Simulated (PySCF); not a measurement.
# C₃H₉BS: core binding energies at several levels of theory, part 2 of 4

PySCF 2.14.0. Atoms count from 0. The steps go on from the part before.

### 5 Core holes by ΔSCF: PBE0, X2C

Job settings and geometry (Å):

```
{"job": {"kind": "xps", "xc": "PBE0"}, "charge": 0, "multiplicity": 1}
C     -2.405947     0.099760    -0.055434
C     -1.251000     1.078114    -0.279616
B      0.137484     0.517034     0.191282
S      1.523699     0.554372    -0.912986
C      2.902363    -0.138559     0.047257
H     -3.375787     0.542795    -0.330721
H     -2.469803    -0.212584     0.998846
H     -2.281072    -0.813684    -0.658101
H     -1.428760     1.988290     0.326657
H     -1.227308     1.416016    -1.329122
H      0.291480     0.053937     1.301009
H      3.170926     0.530828     0.874855
H      2.639906    -1.128285     0.442371
H      3.762520    -0.236264    -0.627939
```

Method: delta-SCF UKS PBE0, pcX-2 on the ionised atom, pcseg-1 elsewhere, spin-free X2C.

The log of the run:

```text
ground state, core basis on atom 0 (C), 150 functions
  cycle   1  E = -543.44236442  |g| = 3.23e-01
  cycle   2  E = -543.44026475  |g| = 3.49e-01
  cycle   3  E = -543.47294848  |g| = 3.49e-02
  cycle   4  E = -543.47320379  |g| = 1.69e-02
  cycle   5  E = -543.47328893  |g| = 4.41e-03
  cycle   6  E = -543.47329581  |g| = 1.12e-03
  cycle   7  E = -543.47329552  |g| = 1.69e-04
  E(ground) = -543.47293615 Eh
hole in C 1s of atom 0
  cycle   1  E = -532.26206262  |g| = 1.51e+00
  cycle   2  E = -531.92809336  |g| = 1.57e+00
  cycle   3  E = -532.78711533  |g| = 2.48e-01
  cycle   4  E = -532.80985266  |g| = 8.14e-02
  cycle   5  E = -532.81367603  |g| = 2.97e-02
  cycle   6  E = -532.81423440  |g| = 5.18e-03
  cycle   7  E = -532.81425519  |g| = 1.99e-03
  cycle   8  E = -532.81425898  |g| = 1.00e-03
  cycle   9  E = -532.81426012  |g| = 4.67e-04
  E(ion) = -532.81391209 Eh   <S^2> = 0.7631   hole on atom = 1.000   binding energy = 290.047 eV
ground state, core basis on atom 1 (C), 150 functions
  cycle   1  E = -543.47317415  |g| = 5.77e-02
  cycle   2  E = -543.47316972  |g| = 1.13e-02
  cycle   3  E = -543.47316229  |g| = 1.22e-02
  cycle   4  E = -543.47319966  |g| = 9.37e-04
  cycle   5  E = -543.47320054  |g| = 8.30e-05
  E(ground) = -543.47296263 Eh
hole in C 1s of atom 1
  cycle   1  E = -532.27077160  |g| = 1.52e+00
  cycle   2  E = -531.84735268  |g| = 1.63e+00
  cycle   3  E = -532.78909968  |g| = 2.91e-01
  cycle   4  E = -532.81540422  |g| = 1.56e-01
  cycle   5  E = -532.83093803  |g| = 2.80e-02
  cycle   6  E = -532.83139064  |g| = 5.63e-03
  cycle   7  E = -532.83140994  |g| = 2.16e-03
  cycle   8  E = -532.83141437  |g| = 9.94e-04
  cycle   9  E = -532.83141460  |g| = 4.27e-04
  E(ion) = -532.83118858 Eh   <S^2> = 0.7626   hole on atom = 1.000   binding energy = 289.577 eV
ground state, core basis on atom 2 (B), 150 functions
  cycle   1  E = -543.46788481  |g| = 4.70e-02
  cycle   2  E = -543.46786544  |g| = 1.90e-02
  cycle   3  E = -543.46791132  |g| = 1.42e-02
  cycle   4  E = -543.46797002  |g| = 1.43e-03
  cycle   5  E = -543.46796954  |g| = 1.97e-04
  E(ground) = -543.46749929 Eh
hole in B 1s of atom 2
  cycle   1  E = -535.86434868  |g| = 1.18e+00
  cycle   2  E = -534.77578634  |g| = 1.72e+00
  cycle   3  E = -536.16078947  |g| = 4.50e-01
  cycle   4  E = -536.26407944  |g| = 2.23e-01
  cycle   5  E = -536.29591398  |g| = 4.29e-02
  cycle   6  E = -536.29707623  |g| = 1.64e-02
  cycle   7  E = -536.29737608  |g| = 7.26e-03
  cycle   8  E = -536.29758689  |g| = 5.42e-03
  cycle   9  E = -536.29783753  |g| = 3.38e-03
  cycle  10  E = -536.29788628  |g| = 2.10e-03
  cycle  11  E = -536.29788860  |g| = 9.03e-04
  cycle  12  E = -536.29788868  |g| = 1.20e-04
  E(ion) = -536.29743619 Eh   <S^2> = 0.8667   hole on atom = 1.000   binding energy = 195.107 eV
ground state, core basis on atom 3 (S), 161 functions
  cycle   1  E = -543.61050741  |g| = 2.77e-01
  cycle   2  E = -543.61058825  |g| = 3.07e-02
  cycle   3  E = -543.61057433  |g| = 2.35e-02
  cycle   4  E = -543.61067756  |g| = 5.98e-03
  cycle   5  E = -543.61068733  |g| = 8.88e-04
  cycle   6  E = -543.61068771  |g| = 7.19e-05
  E(ground) = -543.61046591 Eh
hole in S 1s of atom 3
  cycle   1  E = -451.47821874  |g| = 5.13e+00
  cycle   2  E = -451.95700212  |g| = 2.04e+00
  cycle   3  E = -452.43859429  |g| = 7.16e-01
  cycle   4  E = -452.65856455  |g| = 2.26e-01
  cycle   5  E = -452.68447957  |g| = 5.18e-02
  cycle   6  E = -452.68582354  |g| = 9.53e-03
  cycle   7  E = -452.68586737  |g| = 2.96e-03
  cycle   8  E = -452.68587164  |g| = 4.90e-04
  E(ion) = -452.68568850 Eh   <S^2> = 0.7516   hole on atom = 1.000   binding energy = 2474.189 eV
hole in S 2p of atom 3
  cycle   1  E = -536.96221798  |g| = 1.51e+00
  cycle   2  E = -536.99212908  |g| = 1.14e+00
  cycle   3  E = -537.37418547  |g| = 1.87e-01
  cycle   4  E = -537.39127335  |g| = 7.89e-02
  cycle   5  E = -537.39432675  |g| = 2.08e-02
  cycle   6  E = -537.39455219  |g| = 2.32e-03
  cycle   7  E = -537.39455614  |g| = 1.19e-03
  cycle   8  E = -537.39455624  |g| = 3.37e-04
  E(ion) = -537.39436124 Eh   <S^2> = 0.7534   hole on atom = 1.001   binding energy = 169.149 eV
  2p3/2 = 168.653 eV   2p1/2 = 169.873 eV
ground state, core basis on atom 4 (C), 150 functions
  cycle   1  E = -543.47381241  |g| = 5.79e-02
  cycle   2  E = -543.47380475  |g| = 1.45e-02
  cycle   3  E = -543.47379391  |g| = 1.58e-02
  cycle   4  E = -543.47386163  |g| = 1.26e-03
  cycle   5  E = -543.47386089  |g| = 2.11e-04
  E(ground) = -543.47345334 Eh
hole in C 1s of atom 4
  cycle   1  E = -532.22202856  |g| = 1.51e+00
  cycle   2  E = -531.62901028  |g| = 1.74e+00
  cycle   3  E = -532.73303385  |g| = 3.24e-01
  cycle   4  E = -532.77331302  |g| = 1.43e-01
  cycle   5  E = -532.78502949  |g| = 3.23e-02
  cycle   6  E = -532.78558232  |g| = 6.18e-03
  cycle   7  E = -532.78561370  |g| = 2.15e-03
  cycle   8  E = -532.78561872  |g| = 9.97e-04
  cycle   9  E = -532.78562035  |g| = 4.34e-04
  E(ion) = -532.78520247 Eh   <S^2> = 0.7662   hole on atom = 1.000   binding energy = 290.842 eV
```

Wall time 22 s (1 thread of AMD EPYC 9R45, shared host); peak memory 0.65 GiB.

The holes in one table. −ε is the ground-state orbital energy:

| hole | stands for | environment | ΔSCF (eV; 2p as the shell's mean) | −ε (eV) | ⟨S²⟩ |
| --- | --- | --- | --- | --- | --- |
| C1s on C0 | C0 | methyl carbon | 290.05 | 278.1 | 0.763 |
| C1s on C1 | C1 | sp3 CH2 bonded to B | 289.58 | 277.9 | 0.763 |
| B1s on B2 | B2 | boron bonded to C, S, H | 195.11 (doubtful) | 184.8 | 0.867 |
| S1s on S3 | S3 | sulfur bonded to C, B | 2474.19 | 2429.7 | 0.752 |
| S2p on S3 | S3 | sulfur bonded to C, B | 169.06 | 161.4 | 0.753 |
| C1s on C4 | C4 | methyl carbon bonded to S | 290.84 | 279.2 | 0.766 |

Doubtful: the ion did not converge, its hole moved, or its ⟨S²⟩ is well above 0.75.

With the spin-orbit splitting: S3 2p3/2 168.65, 2p1/2 169.87 eV. The table gives each 2p level as the mean over the whole 2p shell (two parts 2p3/2, one part 2p1/2), which differs a little from the single hole in the log.

### 6 Core holes by ΔSCF: PBE, X2C

Same as in step 5 but for these lines:

```diff
@@ -1,2 +1,2 @@
-{"job": {"kind": "xps", "xc": "PBE0"}, "charge": 0, "multiplicity": 1}
+{"job": {"kind": "xps", "xc": "PBE"}, "charge": 0, "multiplicity": 1}
 C     -2.405947     0.099760    -0.055434
```

With the program's defaults for keys left out, this is: delta-SCF UKS PBE, pcX-2 on the ionised atom, pcseg-1 elsewhere, spin-free X2C.

The log of the run:

```text
ground state, core basis on atom 0 (C), 150 functions
  cycle   1  E = -543.33677009  |g| = 5.04e-01
  cycle   2  E = -543.23111224  |g| = 7.96e-01
  cycle   3  E = -543.40981536  |g| = 8.79e-02
  cycle   4  E = -543.41184459  |g| = 3.98e-02
  cycle   5  E = -543.41233555  |g| = 1.28e-02
  cycle   6  E = -543.41238452  |g| = 3.35e-03
  cycle   7  E = -543.41238959  |g| = 5.55e-04
  cycle   8  E = -543.41238782  |g| = 2.64e-04
  E(ground) = -543.41193030 Eh
hole in C 1s of atom 0
  cycle   1  E = -532.21372541  |g| = 1.52e+00
  cycle   2  E = -531.05189762  |g| = 2.10e+00
  cycle   3  E = -532.66664721  |g| = 4.17e-01
  cycle   4  E = -532.62697859  |g| = 4.50e-01
  cycle   5  E = -532.76162318  |g| = 9.42e-02
  cycle   6  E = -532.76710093  |g| = 3.03e-02
  cycle   7  E = -532.76765449  |g| = 6.38e-03
  cycle   8  E = -532.76767443  |g| = 2.25e-03
  cycle   9  E = -532.76767820  |g| = 4.76e-04
  E(ion) = -532.76723143 Eh   <S^2> = 0.7606   hole on atom = 1.000   binding energy = 289.657 eV
ground state, core basis on atom 1 (C), 150 functions
  cycle   1  E = -543.41196987  |g| = 7.20e-02
  cycle   2  E = -543.41192120  |g| = 1.84e-02
  cycle   3  E = -543.41180778  |g| = 2.74e-02
  cycle   4  E = -543.41200149  |g| = 3.36e-03
  cycle   5  E = -543.41200411  |g| = 3.73e-04
  E(ground) = -543.41170548 Eh
hole in C 1s of atom 1
  cycle   1  E = -532.22136171  |g| = 1.53e+00
  cycle   2  E = -531.05209919  |g| = 2.11e+00
  cycle   3  E = -532.65578013  |g| = 4.60e-01
  cycle   4  E = -532.62277924  |g| = 4.83e-01
  cycle   5  E = -532.78131645  |g| = 6.85e-02
  cycle   6  E = -532.78359302  |g| = 3.14e-02
  cycle   7  E = -532.78411989  |g| = 8.55e-03
  cycle   8  E = -532.78416003  |g| = 2.21e-03
  cycle   9  E = -532.78416373  |g| = 5.08e-04
  cycle  10  E = -532.78416434  |g| = 2.08e-04
  E(ion) = -532.78387891 Eh   <S^2> = 0.7604   hole on atom = 1.000   binding energy = 289.198 eV
ground state, core basis on atom 2 (B), 150 functions
  cycle   1  E = -543.40679155  |g| = 5.72e-02
  cycle   2  E = -543.40663177  |g| = 2.84e-02
  cycle   3  E = -543.40654535  |g| = 3.22e-02
  cycle   4  E = -543.40687094  |g| = 6.09e-03
  cycle   5  E = -543.40688236  |g| = 6.36e-04
  cycle   6  E = -543.40688336  |g| = 1.36e-04
  E(ground) = -543.40628764 Eh
hole in B 1s of atom 2
  cycle   1  E = -535.81742309  |g| = 1.18e+00
  cycle   2  E = -533.92986514  |g| = 2.11e+00
  cycle   3  E = -536.05119619  |g| = 5.35e-01
  cycle   4  E = -536.07490772  |g| = 5.08e-01
  cycle   5  E = -536.24949298  |g| = 9.80e-02
  cycle   6  E = -536.25414801  |g| = 5.27e-02
  cycle   7  E = -536.25570021  |g| = 1.43e-02
  cycle   8  E = -536.25583374  |g| = 6.57e-03
  cycle   9  E = -536.25587225  |g| = 2.98e-03
  cycle  10  E = -536.25588667  |g| = 1.18e-03
  cycle  11  E = -536.25589013  |g| = 3.87e-04
  E(ion) = -536.25531537 Eh   <S^2> = 0.8171   hole on atom = 1.000   binding energy = 194.588 eV
ground state, core basis on atom 3 (S), 161 functions
  cycle   1  E = -543.55029711  |g| = 3.54e-01
  cycle   2  E = -543.55034369  |g| = 4.73e-02
  cycle   3  E = -543.55020297  |g| = 4.28e-02
  cycle   4  E = -543.55053847  |g| = 1.34e-02
  cycle   5  E = -543.55058946  |g| = 4.01e-03
  cycle   6  E = -543.55059578  |g| = 4.11e-04
  E(ground) = -543.55029346 Eh
hole in S 1s of atom 3
  cycle   1  E = -451.45753230  |g| = 5.17e+00
  cycle   2  E = -449.24417466  |g| = 2.95e+00
  cycle   3  E = -431.35317699  |g| = 4.46e+00
  cycle   4  E = -452.38815205  |g| = 7.16e-01
  cycle   5  E = -452.59614071  |g| = 3.69e-01
  cycle   6  E = -452.65871810  |g| = 1.73e-01
  cycle   7  E = -452.67343646  |g| = 2.70e-02
  cycle   8  E = -452.67380781  |g| = 1.38e-02
  cycle   9  E = -452.67390608  |g| = 2.85e-03
  cycle  10  E = -452.67390948  |g| = 1.06e-03
  cycle  11  E = -452.67391027  |g| = 2.39e-04
  E(ion) = -452.67366506 Eh   <S^2> = 0.7512   hole on atom = 1.000   binding energy = 2472.879 eV
hole in S 2p of atom 3
  cycle   1  E = -536.91161740  |g| = 1.53e+00
  cycle   2  E = -534.88943237  |g| = 2.06e+00
  cycle   3  E = -536.87353606  |g| = 8.52e-01
  cycle   4  E = -537.32095405  |g| = 2.10e-01
  cycle   5  E = -537.33064476  |g| = 1.66e-01
  cycle   6  E = -537.34561152  |g| = 4.39e-02
  cycle   7  E = -537.34661880  |g| = 1.09e-02
  cycle   8  E = -537.34668605  |g| = 1.80e-03
  cycle   9  E = -537.34668680  |g| = 8.55e-04
  cycle  10  E = -537.34668813  |g| = 2.41e-04
  E(ion) = -537.34642616 Eh   <S^2> = 0.7519   hole on atom = 1.001   binding energy = 168.816 eV
  2p3/2 = 168.295 eV   2p1/2 = 169.528 eV
ground state, core basis on atom 4 (C), 150 functions
  cycle   1  E = -543.41265497  |g| = 7.23e-02
  cycle   2  E = -543.41251833  |g| = 2.58e-02
  cycle   3  E = -543.41223116  |g| = 3.92e-02
  cycle   4  E = -543.41271642  |g| = 3.89e-03
  cycle   5  E = -543.41272253  |g| = 7.71e-04
  cycle   6  E = -543.41272156  |g| = 1.61e-04
  E(ground) = -543.41219269 Eh
hole in C 1s of atom 4
  cycle   1  E = -532.17428996  |g| = 1.52e+00
  cycle   2  E = -530.28705181  |g| = 2.36e+00
  cycle   3  E = -532.44221670  |g| = 6.73e-01
  cycle   4  E = -532.59818917  |g| = 4.66e-01
  cycle   5  E = -532.73583893  |g| = 8.35e-02
  cycle   6  E = -532.73896667  |g| = 3.01e-02
  cycle   7  E = -532.73939961  |g| = 9.69e-03
  cycle   8  E = -532.73944378  |g| = 2.16e-03
  cycle   9  E = -532.73944637  |g| = 3.60e-04
  E(ion) = -532.73889848 Eh   <S^2> = 0.7629   hole on atom = 1.000   binding energy = 290.435 eV
```

Run time: 13 s. Hardware: 1 thread of AMD EPYC 9R45, shared host; peak memory 0.54 GiB.

The holes in one table. −ε is the ground-state orbital energy:

| hole | stands for | environment | ΔSCF (eV; 2p as the shell's mean) | −ε (eV) | ⟨S²⟩ |
| --- | --- | --- | --- | --- | --- |
| C1s on C0 | C0 | methyl carbon | 289.66 | 268.8 | 0.761 |
| C1s on C1 | C1 | sp3 CH2 bonded to B | 289.20 | 268.6 | 0.760 |
| B1s on B2 | B2 | boron bonded to C, S, H | 194.59 | 177.1 | 0.817 |
| S1s on S3 | S3 | sulfur bonded to C, B | 2472.88 | 2403.0 | 0.751 |
| S2p on S3 | S3 | sulfur bonded to C, B | 168.71 | 154.8 | 0.752 |
| C1s on C4 | C4 | methyl carbon bonded to S | 290.44 | 269.9 | 0.763 |

With the spin-orbit splitting: S3 2p3/2 168.29, 2p1/2 169.53 eV. The table gives each 2p level as the mean over the whole 2p shell (two parts 2p3/2, one part 2p1/2), which differs a little from the single hole in the log.

(Part 2 of 4 ends here.)
